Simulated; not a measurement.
Debugging a single point in a Gaussian basis of GeH₄O₂Si, SMILES [OH][GeH]1[O][SiH2]1 (unnamed code through its Python package).

`geh4o2si.py`
```python
"""Single point of GeH4O2Si."""

from dataclasses import dataclass
from pathlib import Path
import logging
import sys
import warnings

import dft as az

logging.basicConfig(stream=sys.stdout, format="[%(levelname)s] %(message)s")
log = logging.getLogger("run")
log.setLevel(logging.INFO)


@dataclass(frozen=True)
class Settings:
    basis_set: str = "def2-SVP"
    level: str = "ccsd"


opts = Settings()

warnings.simplefilter("ignore", az.DeckWarning)

molecule = (
    az.Crystal.molecule()
    .atom("O", (-0.9127, 1.6639, -0.8603))
    .atom("Ge", (0.0781, 0.924, 0.3522))
    .atom("O", (1.1928, -0.1896, -0.4944))
    .atom("Si", (0.2732, -1.3616, 0.1894))
    .atom("H", (-1.7267, 1.0847, -0.994))
    .atom("H", (0.9119, 1.8621, 1.2834))
    .atom("H", (0.8814, -2.0658, 1.3143))
    .atom("H", (-0.606, -1.9749, -0.8464))
)

calculation = (
    molecule.calculation()
    .basis(gaussian=opts.basis_set)
    .correlation(opts.level)
    .orbitals()
)
res = calculation.run(threads=1, runs_dir="out")
rep = res.report

log.info(f"E = {rep['free_energy_ev']:.6f} eV = {rep['free_energy_ev'] / 27.211386246:.7f} Ha")
print("converged:", rep.converged, " doubts:", rep["published_state_doubts"] or "none")

print("correlation energy", round(rep["free_energy_ev"] - rep["reference_energy_ev"], 5), "eV")
cluster = rep["correlation"].get("coupled_cluster")
if cluster:
    print("cycles", cluster["cycles"], " T1 diagnostic", round(cluster["t1_diagnostic"], 4), " largest double", round(cluster["largest_double"], 4))

lines = Path(rep["orbitals_path"]).read_text().splitlines()
field_of = lambda key: [line.split("=")[1].strip() for line in lines if line.startswith(key)]
orbitals = [(27.211386 * float(e), s, float(n)) for e, s, n in zip(field_of("Ene="), field_of("Spin="), field_of("Occup="))]
homo = max(e for e, _, n in orbitals if n > 0.5)
lumo = min(e for e, _, n in orbitals if n < 0.5)
log.info(f"HOMO {homo:.3f} eV, LUMO {lumo:.3f} eV, gap {lumo - homo:.3f} eV")
```

Running `python geh4o2si.py` prints:
```text
[INFO] E = -68479.905669 eV = -2516.5901160 Ha
Traceback (most recent call last):
  File "geh4o2si.py", line 48, in <module>
    print("converged:", rep.converged, " doubts:", rep["published_state_doubts"] or "none")
                        ^^^^^^^^^^^^^
AttributeError: 'dict' object has no attribute 'converged'
```

Find the fault and give the corrected script.

The fault: the report is a dict and is read by key. The change:

```diff
--- before
+++ after
@@ -47,3 +47,3 @@
 log.info(f"E = {rep['free_energy_ev']:.6f} eV = {rep['free_energy_ev'] / 27.211386246:.7f} Ha")
-print("converged:", rep.converged, " doubts:", rep["published_state_doubts"] or "none")
+print("converged:", rep["converged"], " doubts:", rep["published_state_doubts"] or "none")
```

After the fix:

```console
$ python geh4o2si.py
[INFO] E = -68479.905669 eV = -2516.5901160 Ha
converged: True  doubts: none
correlation energy -19.52116 eV
cycles 10  T1 diagnostic 0.0142  largest double 0.0795
[INFO] HOMO -8.830 eV, LUMO 2.220 eV, gap 11.051 eV
```

Notes:
- Total energies depend on the basis set; only differences at equal settings carry meaning.
- The geometry is a force-field or estimated start, not a minimum of this method, and the basis set is short of its limit.
- Levels such as HOMO and LUMO are orbital energies: in Hartree-Fock the gap is too wide and the LUMO hangs on the basis.
- Inner cores stay frozen; a filled d shell under the valence of the heavier atoms is correlated with it.
- Timing: 15 s on 1 thread of Arm Neoverse N1, on a shared host, peak memory 0.42 GiB.
